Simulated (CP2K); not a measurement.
# CH6N2Si (SMILES N/C=N/[SiH3]) at GFN0-xTB

Aim: the energy difference between two shapes of CH6N2Si at GFN0-xTB, from 2 runs. 

The calculation is run with CP2K 2026.2.

1 further run of the same task is left out (set aside as unsound or not needed).

**1. The molecule**

CH6N2Si: 10 atoms, total charge 0, spin state singlet. As SMILES, `N/C=N/[SiH3]`. The coordinates come from a GFN2-xTB relaxation. This is one conformer, not always the lowest.

Bond lengths: N1–C2 1.350 Å, C2–N3 1.259 Å, N3–Si4 1.707 Å, N1–H5 1.003 Å, N1–H6 1.006 Å, C2–H7 1.100 Å, Si4–H8 1.472 Å, Si4–H9 1.463 Å, Si4–H10 1.463 Å. Some angles: N1–C2–N3 121.9°, C2–N3–Si4 133.0°, N1–C2–H7 112.9°, N3–C2–H7 125.2°, C2–N1–H5 121.8°, C2–N1–H6 118.2°, N3–Si4–H8 116.2°, N3–Si4–H9 105.3°, N3–Si4–H10 105.1°, H5–N1–H6 119.3°.

**2. The energy at GFN0-xTB**

molecule.xyz

```xyz
10

N     -0.925300     1.565850    -1.079950
C     -0.307860     0.411960    -0.750130
N      0.000030     0.139300     0.439380
Si     0.735230    -1.217690     1.169810
H     -1.086600     1.824910    -2.035740
H     -1.093210     2.239950    -0.351870
H     -0.129870    -0.242180    -1.616890
H      1.125330    -2.310790     0.264120
H     -0.247860    -1.718240     2.130270
H      1.930120    -0.693070     1.830990
```

molecule.inp

```
&GLOBAL
    PROJECT molecule
    RUN_TYPE ENERGY
    PRINT_LEVEL MEDIUM
&END GLOBAL
&FORCE_EVAL
    METHOD QS
    &DFT
        CHARGE 0
        MULTIPLICITY 1
        &QS
            METHOD XTB
            EPS_DEFAULT 1.0E-10
            &XTB
                GFN_TYPE 0
                CHECK_ATOMIC_CHARGES F
            &END XTB
        &END QS
        &POISSON
            PERIODIC NONE
            POISSON_SOLVER ANALYTIC
        &END POISSON
        &SCF
            SCF_GUESS ATOMIC
            EPS_SCF 1.0E-07
            MAX_SCF 150
            ADDED_MOS 4
            &DIAGONALIZATION
                ALGORITHM STANDARD
            &END DIAGONALIZATION
            &MIXING
                METHOD DIRECT_P_MIXING
                ALPHA 0.4
            &END MIXING
            &SMEAR ON
                METHOD FERMI_DIRAC
                ELECTRONIC_TEMPERATURE [K] 300
            &END SMEAR
        &END SCF
        &PRINT
            &MOMENTS
                PERIODIC F
                REFERENCE COM
                MAX_MOMENT 1
            &END MOMENTS
            &MO ON
                ENERGIES T
                OCCUPATION_NUMBERS T
                NDIGITS 6
                &EACH
                    QS_SCF 0
                &END EACH
                ADD_LAST NUMERIC
            &END MO
            &HIRSHFELD OFF
            &END HIRSHFELD
        &END PRINT
    &END DFT
    &SUBSYS
        &CELL
            ABC [angstrom] 11 12.6 12.2
            PERIODIC NONE
        &END CELL
        &TOPOLOGY
            COORD_FILE_NAME molecule.xyz
            COORD_FILE_FORMAT XYZ
            &CENTER_COORDINATES
            &END CENTER_COORDINATES
        &END TOPOLOGY
    &END SUBSYS
&END FORCE_EVAL
```

Run with:

```sh
$ OMP_NUM_THREADS=1 cp2k.psmp -i molecule.inp -o molecule.out
```

Output:

```text
CP2K| version string:                                       CP2K version 2026.2
[...]
 GLOBAL| Method name                                                        CP2K
[...]
 GLOBAL| Run type                                                         ENERGY
[...]
                             - Atoms:                                         10
[...]
                             - Spherical basis functions:                     33
[...]
 Number of electrons:                                                         24
[...]
  Fermi energy:                                                -0.29245791775859
[...]
 TB_DIPOLE| Moment [Debye]         -1.45181605       1.97056370      -3.97368316
 TB_DIPOLE| Derivative [a.u.]       0.00000000       0.00000000       0.00000000
[...]
 ENERGY| Total FORCE_EVAL ( QS ) energy [hartree]            -13.193901254071855
[...]
```

Wall time 1.2 s (1 thread of AMD EPYC 7R43 (Zen 3), shared host); peak memory 0.18 GiB.

**3. The distorted shape**

molecule.xyz

```xyz
10

N     -0.914113     1.547255    -1.054034
C     -0.313699     0.421536    -0.775921
N     -0.003651     0.165935     0.413812
Si     0.710062    -1.191911     1.175433
H     -1.079748     1.810455    -2.009963
H     -1.083630     2.222888    -0.345596
H     -0.126034    -0.246847    -1.626300
H      1.138706    -2.312393     0.261433
H     -0.269561    -1.721072     2.115226
H      1.915663    -0.725074     1.783957
```

gas.inp

```
&FORCE_EVAL
    METHOD QUICKSTEP
    &DFT
        CHARGE 0
        MULTIPLICITY 1
        &QS
            METHOD XTB
            EPS_DEFAULT 1.0E-10
            &XTB
                GFN_TYPE 0
                CHECK_ATOMIC_CHARGES F
            &END XTB
        &END QS
        &POISSON
            PERIODIC NONE
            POISSON_SOLVER ANALYTIC
        &END POISSON
        &SCF
            SCF_GUESS ATOMIC
            EPS_SCF 1.0E-07
            MAX_SCF 150
            ADDED_MOS 4
            &DIAGONALIZATION
                ALGORITHM STANDARD
            &END DIAGONALIZATION
            &MIXING
                METHOD DIRECT_P_MIXING
                ALPHA 0.4
            &END MIXING
            &SMEAR ON
                METHOD FERMI_DIRAC
                ELECTRONIC_TEMPERATURE [K] 300
            &END SMEAR
        &END SCF
        &PRINT
            &MOMENTS
                PERIODIC F
                REFERENCE COM
                MAX_MOMENT 1
            &END MOMENTS
            &MO ON
                ENERGIES T
                OCCUPATION_NUMBERS T
                NDIGITS 6
                &EACH
                    QS_SCF 0
                &END EACH
                ADD_LAST NUMERIC
            &END MO
            &HIRSHFELD OFF
            &END HIRSHFELD
        &END PRINT
    &END DFT
    &SUBSYS
        &CELL
            ABC [angstrom] 11 12.5 12.1
            PERIODIC NONE
        &END CELL
        &TOPOLOGY
            COORD_FILE_NAME molecule.xyz
            COORD_FILE_FORMAT XYZ
            &CENTER_COORDINATES
            &END CENTER_COORDINATES
        &END TOPOLOGY
    &END SUBSYS
&END FORCE_EVAL
&GLOBAL
    PROJECT gas
    RUN_TYPE ENERGY
    PRINT_LEVEL MEDIUM
&END GLOBAL
```

Run with:

```sh
$ OMP_NUM_THREADS=1 cp2k.psmp -i gas.inp > gas.out 2>&1
```

Output:

```text
CP2K| version string:                                       CP2K version 2026.2
[...]
 GLOBAL| Method name                                                        CP2K
[...]
 GLOBAL| Run type                                                         ENERGY
[...]
                             - Atoms:                                         10
[...]
                             - Spherical basis functions:                     33
[...]
 Number of electrons:                                                         24
[...]
  Fermi energy:                                                -0.28366967919435
[...]
 TB_DIPOLE| Moment [Debye]         -1.77411148       2.53731587      -4.02996061
 TB_DIPOLE| Derivative [a.u.]       0.00000000       0.00000000       0.00000000
[...]
 ENERGY| Total FORCE_EVAL ( QS ) energy [hartree]            -13.192703284628257
[...]
```

Run time: 1.1 s. Hardware: 1 thread of AMD EPYC 7R43 (Zen 3), shared host; peak memory 0.18 GiB.

**4. Results**

Level: GFN0-xTB.

| quantity | value |
| --- | --- |
| first shape: total energy | -13.19390 Eh |
| first shape: dipole moment (from atomic charges alone) | 4.67 D |
| first shape: HOMO energy | -11.86 eV |
| first shape: LUMO energy | -7.06 eV |
| first shape: HOMO–LUMO gap | 4.79 eV |
| first shape: dispersion energy | -7.25 kJ/mol |
| distorted shape: total energy | -13.19270 Eh |
| distorted shape: dipole moment (from atomic charges alone) | 5.08 D |
| distorted shape: HOMO energy | -11.84 eV |
| distorted shape: LUMO energy | -6.82 eV |
| distorted shape: HOMO–LUMO gap | 5.02 eV |
| distorted shape: dispersion energy | -7.29 kJ/mol |
| energy change with the atoms displaced | 0.033 eV |

With the atoms displaced the energy rises by 0.03 eV (0.8 kcal/mol). The first shape isn't relaxed at this level, so the change isn't measured from a minimum. The dipole (first shape) comes from point charges on the atoms alone, without atomic dipoles, so it is partial. The dipole (distorted shape) comes from point charges on the atoms alone, without atomic dipoles, so it is partial.
